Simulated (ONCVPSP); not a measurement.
# Pseudopotential generation for Th: ONCV, PBE

Task: generate the file, and judge it by its errors in other configurations, its logarithmic derivatives, its ghosts and its cutoff.

Method: ONCVPSP 4.0.1.1 (patched build), PBE, scalar-relativistic.

**1. The atom and the settings**

Typed settings, in words:

- element: thorium (Th, Z = 90)
- type: optimised norm-conserving Vanderbilt (ONCV)
- frozen core: [Xe] 4f14 5d10
- valence charge: 12
- reference configuration: 6s2 6p6 6d2 7s1 (charge +1)
- partial waves: 6s+7s: rc 2.70 bohr, ncon 4, nbas 7, qcut 5.3 1/bohr, 2 projectors; 6p: rc 2.55 bohr, ncon 3, nbas 6, qcut 5.1 1/bohr, 2 projectors, debl 3.1 Ha; 6d: rc 4.00 bohr, ncon 4, nbas 9, qcut 4.3 1/bohr, 2 projectors, debl 3.2 Ha; f scattering state at 0.03 Ha: rc 2.55 bohr, ncon 4, nbas 9, qcut 4.7 1/bohr, local
- local potential: the f channel
- core correction: not asked for

**2. Generation**

Input file Th.dat:

```
# ATOM AND REFERENCE CONFIGURATION
# atsym  z   nc   nv     iexc    psfile
  Th 90.00   13    4        4      upf
#
#   n    l    f
    1    0    2.00
    2    0    2.00
    2    1    6.00
    3    0    2.00
    3    1    6.00
    3    2   10.00
    4    0    2.00
    4    1    6.00
    4    2   10.00
    4    3   14.00
    5    0    2.00
    5    1    6.00
    5    2   10.00
    6    0    2.00
    6    1    6.00
    6    2    2.00
    7    0    1.00
#
# PSEUDOPOTENTIAL AND OPTIMIZATION
# lmax
    3
#
#   l,   rc,      ep,       ncon, nbas, qcut
    0    2.70    0.00    4    7    5.30
    1    2.55    0.00    3    6    5.10
    2    4.00    0.00    4    9    4.30
    3    2.55    0.03    4    9    4.70
#
# LOCAL POTENTIAL
# lloc, lpopt,  rc(5),   dvloc0
    3    5    2.55    0.00
#
# VANDERBILT-KLEINMAN-BYLANDER PROJECTORs
# l, nproj, debl
    0    2    3.60
    1    2    3.10
    2    2    3.20
    3    0    0.80
#
# MODEL CORE CHARGE
# icmod, fcfact, rcfact
    0    0.00    0.00
#
# LOG DERIVATIVE ANALYSIS
# epsh1, epsh2, depsh
   -3.00    5.00    0.02
#
# OUTPUT GRID
# rlmax, drl
    6.00    0.01
#
# TEST CONFIGURATIONS
# ncnf
    4
# nvcnf
#   n    l    f
    4
    6    0    2.00
    6    1    6.00
    6    2    2.00
    7    0    2.00
#
    4
    6    0    2.00
    6    1    6.00
    6    2    2.00
    7    0    0.00
#
    4
    6    0    2.00
    6    1    6.00
    6    2    1.00
    7    0    0.00
#
    5
    6    0    2.00
    6    1    6.00
    6    2    2.00
    7    0    1.00
    7    1    1.00
#
```

Started as:

```console
$ oncvpsp.x < Th.dat > Th.out
```

Output in Th.out (without the consistency checks and plot data):

```text
ONCVPSP  (Optimized Norm-Conservinng Vanderbilt PSeudopotential)
scalar-relativistic version 4.0.1.1, modified

#   n    l    f        energy (Ha)
    1    0    2.00    -4.0449957E+03
    2    0    2.00    -7.5024991E+02
    2    1    6.00    -6.2753409E+02
    3    0    2.00    -1.8820326E+02
    3    1    6.00    -1.5395871E+02
    3    2   10.00    -1.2333539E+02
    4    0    2.00    -4.7487580E+01
    4    1    6.00    -3.6297121E+01
    4    2   10.00    -2.4721054E+01
    4    3   14.00    -1.2327716E+01
    5    0    2.00    -1.0631974E+01
    5    1    6.00    -7.2251676E+00
    5    2   10.00    -3.5620157E+00
    6    0    2.00    -1.9073396E+00
    6    1    6.00    -1.0778846E+00
    6    2    2.00    -3.1794368E-01
    7    0    1.00    -3.4753966E-01

Reference configufation results
  iterations    21
  all-electron total energy (Ha)   -2.64473593D+04

Begin loop to  construct optimized pseudo wave functions
and semi-local pseudopoentials for all angular momenta

Calculating optimized projector #   1

 for l=   0

    Fraction of norm inside rc  0.979640
    Optimizing pswf for qcut=   5.30 a_B^-1,  ecut=  14.05 Ha
    Residual kinetic energy error=  1.37D-07 Ha

    Energy error per electron        Cutoff
         Ha          eV             Ha
         0.01000     0.27211        5.92
         0.00100     0.02721        8.28
         0.00010     0.00272       10.20
         0.00001     0.00027       11.46

Calculating optimized projector #   2

 for l=   0

    Fraction of norm inside rc  0.159545
    Optimizing pswf for qcut=   5.30 a_B^-1,  ecut=  14.05 Ha
    Residual kinetic energy error=  4.59D-07 Ha

    Energy error per electron        Cutoff
         Ha          eV             Ha
         0.01000     0.27211        5.50
         0.00100     0.02721        8.48
         0.00010     0.00272       10.61
         0.00001     0.00027       12.21

   Wellstate for l =  1  n =  9
     eigenvalue =   2.0221
     asymptotic potential =   2.5221
     half-point radius =  4.8625

Calculating optimized projector #   1

 for l=   1

    Fraction of norm inside rc  0.868468
    Optimizing pswf for qcut=   5.10 a_B^-1,  ecut=  13.03 Ha
    Residual kinetic energy error=  2.39D-06 Ha

    Energy error per electron        Cutoff
         Ha          eV             Ha
         0.01000     0.27211        3.54
         0.00100     0.02721        8.17
         0.00010     0.00272       10.32
         0.00001     0.00027       11.82

Calculating optimized projector #   2

 for l=   1

    Fraction of norm inside rc  0.133962
    Optimizing pswf for qcut=   5.10 a_B^-1,  ecut=  13.03 Ha
    Residual kinetic energy error=  4.20D-05 Ha

    Energy error per electron        Cutoff
         Ha          eV             Ha
         0.01000     0.27211        6.50
         0.00100     0.02721        9.91
         0.00010     0.00272       12.15
         0.00001     0.00027       23.03

   Wellstate for l =  2  n = 11
     eigenvalue =   2.8821
     asymptotic potential =   3.3821
     half-point radius =  7.0410

Calculating optimized projector #   1

 for l=   2

    Fraction of norm inside rc  0.845550
    Optimizing pswf for qcut=   4.30 a_B^-1,  ecut=   9.26 Ha
    Residual kinetic energy error=  1.76D-09 Ha

    Energy error per electron        Cutoff
         Ha          eV             Ha
         0.01000     0.27211        3.34
         0.00100     0.02721        4.66
         0.00010     0.00272        5.77
         0.00001     0.00027        6.68

Calculating optimized projector #   2

 for l=   2

    Fraction of norm inside rc  0.179590
    Optimizing pswf for qcut=   4.30 a_B^-1,  ecut=   9.26 Ha
    Residual kinetic energy error=  5.33D-06 Ha

    Energy error per electron        Cutoff
         Ha          eV             Ha
         0.01000     0.27211        5.43
         0.00100     0.02721        6.81
         0.00010     0.00272        8.44
         0.00001     0.00027        9.53

WARNING wellstate: localized bound state found for n= 5 l= 3
WARNING this state with energy -0.35957241
WARNING will be used for the first projector

Calculating optimized projector #   1

 for l=   3

    Fraction of norm inside rc  0.899879
    Optimizing pswf for qcut=   4.70 a_B^-1,  ecut=  11.02 Ha
    Residual kinetic energy error=  1.36D-02 Ha

    Energy error per electron        Cutoff
         Ha          eV             Ha
         0.01000     0.27211       12.12
         0.00100     0.02721       48.09
         0.00010     0.00272       57.46
         0.00001     0.00027       82.71

Construct Vanderbilt / Kleinmman-Bylander projectors

B matrix Hermiticity error, ll=   0
   1   2    1.6130E-04

  Orthonormal projector coefficients -4.5774E+00  4.3195E+00

B matrix Hermiticity error, ll=   1
   1   2    2.5985E-04

  Orthonormal projector coefficients -1.2182E+01  3.7087E+00

B matrix Hermiticity error, ll=   2
   1   2    1.3688E-04

  Orthonormal projector coefficients -4.0414E+00  3.5290E+00

Pseudoatom total energy  -35.744999

Diagnostic tests using Vanderbilt-Kleinman-Bylander pseudopotentials
  1 or more projectors used as specified by nproj input data

   l    rcore       rmatch      e in        delta e   norm test  slope test

   0   2.7021365   2.7841793  -1.9073396   0.0000004   1.0002502   1.0002399
   0   2.7021365   2.7841793  -0.3475397   0.0000008   1.0000117   1.0000074

   1   2.5605040   2.6382465  -1.0778846   0.0000058   0.9999568   0.9999680
   1   2.5605040   2.6382465   2.0221154   0.0000813   1.0001572   1.0001572

   2   4.0102737   4.1320343  -0.3179437  -0.0000002   1.0000988   1.0001018
   2   4.0102737   4.1320343   2.8820563   0.0000267   1.0004062   1.0004062

   3   2.5605040   2.6382465  -0.3595724  -0.0000002   0.9999991   1.0000027

 Testing for bound ghosts
   n   l    E NL Schr. Eq   E Basis Diag.   E Cutoff

       0                       -5.264616     26.24  WARNING - GHOST(-)
   1   0       -1.907339       -1.904053     26.24
   2   0       -0.347539       -0.343703     26.24

       1                       -6.462631     23.77  WARNING - GHOST(-)
   2   1       -1.077879       -1.071365     23.77

   3   2       -0.317944       -0.315004     27.62

 Testing for highly-localized positive-energy ghosts
       l    <radius>/rc     E Basis Diag.   E Cutoff

       2        0.528523        2.462934     27.62  WARNING - GHOST(+)

Test configuration 0

   n   l     f        eae           eps        diff
   1   0  2.0000-4044.99569928
   2   0  2.0000 -750.24990932
   2   1  6.0000 -627.53409367
   3   0  2.0000 -188.20326406
   3   1  6.0000 -153.95871245
   3   2 10.0000 -123.33538833
   4   0  2.0000  -47.48758029
   4   1  6.0000  -36.29712088
   4   2 10.0000  -24.72105351
   4   3 14.0000  -12.32771647
   5   0  2.0000  -10.63197385
   5   1  6.0000   -7.22516764
   5   2 10.0000   -3.56201572
   6   0  2.0000   -1.90733958   -1.90733914    4.42D-07
   6   1  6.0000   -1.07788458   -1.07787878    5.79D-06
   6   2  2.0000   -0.31794368   -0.31794390   -2.23D-07
   7   0  1.0000   -0.34753966   -0.34753891    7.51D-07

    Total energies and differences
      AE_ref= -2.64473593D+04  AE_tst= -2.64473593D+04  dif=  0.00D+00
      PS_ref= -3.57449991D+01  PS_tst= -3.57449991D+01  dif=  2.84D-14
      PSP excitation error= -2.84D-14

Test configuration 1

   n   l     f        eae           eps        diff
   1   0  2.0000-4044.77262417
   2   0  2.0000 -750.02767803
   2   1  6.0000 -627.31186251
   3   0  2.0000 -187.98095649
   3   1  6.0000 -153.73640366
   3   2 10.0000 -123.11313546
   4   0  2.0000  -47.26523905
   4   1  6.0000  -36.07479556
   4   2 10.0000  -24.49875477
   4   3 14.0000  -12.10541337
   5   0  2.0000  -10.40984848
   5   1  6.0000   -7.00316370
   5   2 10.0000   -3.34035729
   6   0  2.0000   -1.68632397   -1.68604902    2.75D-04
   6   1  6.0000   -0.85732192   -0.85762451   -3.03D-04
   6   2  2.0000   -0.11335384   -0.11373237   -3.79D-04
   7   0  2.0000   -0.16218863   -0.16219916   -1.05D-05

    Total energies and differences
      AE_ref= -2.64473593D+04  AE_tst= -2.64476124D+04  dif= -2.53D-01
      PS_ref= -3.57449991D+01  PS_tst= -3.59981744D+01  dif= -2.53D-01
      PSP excitation error=  1.04D-04

Test configuration 2

   n   l     f        eae           eps        diff
   1   0  2.0000-4045.25366656
   2   0  2.0000 -750.50681002
   2   1  6.0000 -627.79098846
   3   0  2.0000 -188.46018540
   3   1  6.0000 -154.21563114
   3   2 10.0000 -123.59225169
   4   0  2.0000  -47.74443584
   4   1  6.0000  -36.55393882
   4   2 10.0000  -24.97782733
   4   3 14.0000  -12.58449055
   5   0  2.0000  -10.88823896
   5   1  6.0000   -7.48116931
   5   2 10.0000   -3.81739621
   6   0  2.0000   -2.16075220   -2.16094684   -1.95D-04
   6   1  6.0000   -1.32890912   -1.32836473    5.44D-04
   6   2  2.0000   -0.54738797   -0.54679632    5.92D-04

    Total energies and differences
      AE_ref= -2.64473593D+04  AE_tst= -2.64469116D+04  dif=  4.48D-01
      PS_ref= -3.57449991D+01  PS_tst= -3.52972200D+01  dif=  4.48D-01
      PSP excitation error= -5.88D-05

Test configuration 3

   n   l     f        eae           eps        diff
   1   0  2.0000-4045.61028006
   2   0  2.0000 -750.86517096
   2   1  6.0000 -628.14930895
   3   0  2.0000 -188.81771524
   3   1  6.0000 -154.57312420
   3   2 10.0000 -123.94999078
   4   0  2.0000  -48.10096876
   4   1  6.0000  -36.91035753
   4   2 10.0000  -25.33421126
   4   3 14.0000  -12.94081823
   5   0  2.0000  -11.24251011
   5   1  6.0000   -7.83476272
   5   2 10.0000   -4.17006466
   6   0  2.0000   -2.50558719   -2.50501475    5.72D-04
   6   1  6.0000   -1.66203459   -1.66182441    2.10D-04
   6   2  1.0000   -0.84059150   -0.84152097   -9.29D-04

    Total energies and differences
      AE_ref= -2.64473593D+04  AE_tst= -2.64462200D+04  dif=  1.14D+00
      PS_ref= -3.57449991D+01  PS_tst= -3.46056701D+01  dif=  1.14D+00
      PSP excitation error= -4.57D-05

Test configuration 4

   n   l     f        eae           eps        diff
   1   0  2.0000-4044.82216153
   2   0  2.0000 -750.07687384
   2   1  6.0000 -627.36102880
   3   0  2.0000 -188.03030353
   3   1  6.0000 -153.78574792
   3   2 10.0000 -123.16245190
   4   0  2.0000  -47.31464726
   4   1  6.0000  -36.12419267
   4   2 10.0000  -24.54813786
   4   3 14.0000  -12.15480353
   5   0  2.0000  -10.45915760
   5   1  6.0000   -7.05237189
   5   2 10.0000   -3.38934028
   6   0  2.0000   -1.73518005   -1.74124596   -6.07D-03
   6   1  6.0000   -0.90534685   -0.91171724   -6.37D-03
   6   2  2.0000   -0.15105667   -0.15646644   -5.41D-03
   7   0  1.0000   -0.19143094   -0.19544918   -4.02D-03
   7   1  1.0000   -0.06830533   -0.06470035    3.60D-03

    Total energies and differences
      AE_ref= -2.64473593D+04  AE_tst= -2.64474926D+04  dif= -1.33D-01
      PS_ref= -3.57449991D+01  PS_tst= -3.58717831D+01  dif= -1.27D-01
      PSP excitation error= -6.56D-03
```

It took 7.5 s on 1 thread of Neoverse-N1, shared host.

The projector energies used in the f channel were -0.360 Ha; the program set a typed value aside.

All-electron and pseudo partial waves u(r) = r·R(r), from the program's wave files:

| r (bohr) | 6p AE | 6p PS |
| --- | --- | --- |
| 0.200 | 0.1275 | 0.0234 |
| 0.400 | 0.0130 | 0.0927 |
| 0.600 | -0.4583 | 0.2043 |
| 0.800 | -0.2722 | 0.3480 |
| 1.000 | 0.1691 | 0.5057 |
| 1.200 | 0.5482 | 0.6527 |
| 1.400 | 0.7757 | 0.7647 |
| 1.600 | 0.8655 | 0.8246 |
| 1.800 | 0.8586 | 0.8272 |
| 2.000 | 0.7941 | 0.7797 |
| 2.200 | 0.7019 | 0.6982 |
| 2.400 | 0.6012 | 0.6010 |
| 2.600 | 0.5037 | 0.5037 |
| 2.800 | 0.4151 | 0.4151 |
| 3.000 | 0.3379 | 0.3379 |
| 3.200 | 0.2724 | 0.2724 |
| 3.400 | 0.2180 | 0.2180 |
| 3.600 | 0.1732 | 0.1733 |
| 3.800 | 0.1370 | 0.1370 |
| 4.000 | 0.1078 | 0.1078 |
| 4.200 | 0.0845 | 0.0845 |
| 4.400 | 0.0660 | 0.0660 |
| 4.600 | 0.0514 | 0.0514 |
| 4.800 | 0.0399 | 0.0399 |
| 5.000 | 0.0309 | 0.0309 |
| 5.200 | 0.0239 | 0.0239 |

**3. The configuration tests of the same run**

Energies count from the reference configuration 6s2 6p6 6d2 7s1; the error is all-electron less pseudo.

| valence configuration | charge | ΔE all-electron (eV) | error AE − PS (meV) |
| --- | --- | --- | --- |
| 6s2 6p6 6d2 7s2 | 0 | -6.886 | +2.8 |
| 6s2 6p6 6d2 7s0 | +2 | 12.183 | -1.6 |
| 6s2 6p6 6d1 7s0 | +3 | 31.001 | -1.2 |
| 6s2 6p6 6d2 7s1 7p1 | 0 | -3.628 | -179 |

**4. Does it scatter like the atom?**

Taken from the files of the generation run. The phase is arctan(r·R′/R) of the radial function R, unwrapped, with energies in Ha. A pole is an energy at which the radial function vanishes at the test radius. The pseudo phase is shifted by a multiple of π to meet the all-electron one at the reference energy. Levels narrower than the energy grid can be missing from the poles. The last column is the largest difference on the grid between −0.5 and +0.5 Ha.

| channel | radius (bohr) | reference (Ha) | poles AE | poles PS | window around the reference with phases within 0.05 rad (Ha) | largest difference near zero (rad) |
| --- | --- | --- | --- | --- | --- | --- |
| s | 2.73 | -0.35 | -1.81, 1.83 | -1.81, 1.11, 3.95 | below 0.8 | 0.023 |
| p | 2.59 | -1.08 | -0.70, 3.56 | -0.64, 3.81 | -1.2 to -0.3 | 0.113 |
| d | 4.06 | -0.32 | -0.19, 1.28, 3.60 | -0.19, 1.05, 2.40, 3.71 | below 0.0 | 0.721 |
| f | 2.59 | -0.36 | -0.20, 2.69 | -0.15, 4.38 | -0.4 to -0.2 | 0.267 |

Phases (rad) along the scan:

| E (Ha) | d AE | d PS | p AE | p PS |
| --- | --- | --- | --- | --- |
| -2.98 | 1.452 | 1.452 | 1.325 | 1.391 |
| -2.54 | 1.440 | 1.440 | 1.275 | 1.350 |
| -2.10 | 1.423 | 1.423 | 1.174 | 1.271 |
| -1.66 | 1.397 | 1.396 | 0.831 | 1.010 |
| -1.22 | 1.350 | 1.349 | -0.991 | -0.966 |
| -0.78 | 1.223 | 1.220 | -1.533 | -1.517 |
| -0.34 | -1.113 | -1.113 | -1.695 | -1.651 |
| 0.10 | -1.933 | -2.014 | -1.840 | -1.759 |
| 0.54 | -4.262 | -4.440 | -2.119 | -1.946 |
| 0.98 | -4.632 | -4.692 | -3.162 | -2.697 |
| 1.42 | -4.745 | -4.823 | -4.205 | -4.152 |
| 1.86 | -4.886 | -5.366 | -4.470 | -4.468 |
| 2.30 | -6.724 | -7.716 | -4.577 | -4.575 |
| 2.74 | -7.707 | -10.844 | -4.638 | -4.631 |
| 3.18 | -7.805 | -10.944 | -4.681 | -4.669 |
| 3.62 | -7.856 | -10.988 | -4.717 | -4.699 |
| 4.06 | -7.904 | -11.024 | -4.750 | -4.730 |
| 4.50 | -7.992 | -11.067 | -4.787 | -4.775 |
| 4.94 | -8.889 | -11.153 | -4.835 | -4.927 |

**5. Plane-wave cutoff and ghosts**

From the same output: the cutoffs (Ha) at which the residual kinetic energy of the hardest occupied pseudo-wave falls to 1 and 0.1 mHa per electron are 8.5 Ha and 11 Ha.

The program's own ghost test: GHOST(-) flagged for s at -143.3 eV, p at -175.9 eV; GHOST(+) flagged for d at 67.0 eV.

Cutoff (Ha) at which the first wave of each channel reaches a given error (Ha per electron):

| error | s | p | d | f |
| --- | --- | --- | --- | --- |
| 1.0e-02 | 5.9 | 3.5 | 3.3 | 12.1 |
| 3.2e-03 | 7.2 | 6.6 | 4.0 | 27.6 |
| 1.0e-03 | 8.3 | 8.2 | 4.7 | 48.1 |
| 3.2e-04 | 9.2 | 9.3 | 5.2 | 52.7 |
| 1.0e-04 | 10.2 | 10.3 | 5.8 | 57.5 |
| 3.2e-05 | 10.8 | 11.1 | 6.3 | 68.3 |
| 1.0e-05 | 11.5 | 11.8 | 6.7 | 82.7 |

**6. Results**

| quantity | value |
| --- | --- |
| cutoffs for 1 and 0.1 mHa per electron, occupied waves | 8.5 Ha and 11 Ha |
| bound ghosts | s at -143.26 eV, p at -175.86 eV |
| GHOST(+) flags | d at 67 eV |
| largest test error (AE − PS) | -179 meV, for 6s2 6p6 6d2 7s1 7p1 |
| largest phase difference near zero energy, channels read | 0.721 rad |
| projector energies reset by the program | f: -0.360 Ha |

A bound ghost (s, p) makes it unfit for use: electrons can fall into a state that the atom doesn't have. By total energies transferability is poor: the largest error is 179 meV on 3.6 eV, for 6s2 6p6 6d2 7s1 7p1. The potential is soft on the atom at that tolerance: the looser tolerance needs 8.5 Ha. That counts occupied waves only; other projectors can need more. Near zero energy the largest phase difference among the channels read is 0.72 rad, in the d channel. The program also flags highly localised states, GHOST(+) (d). These are tests on the free atom; a crystal test is still owed.
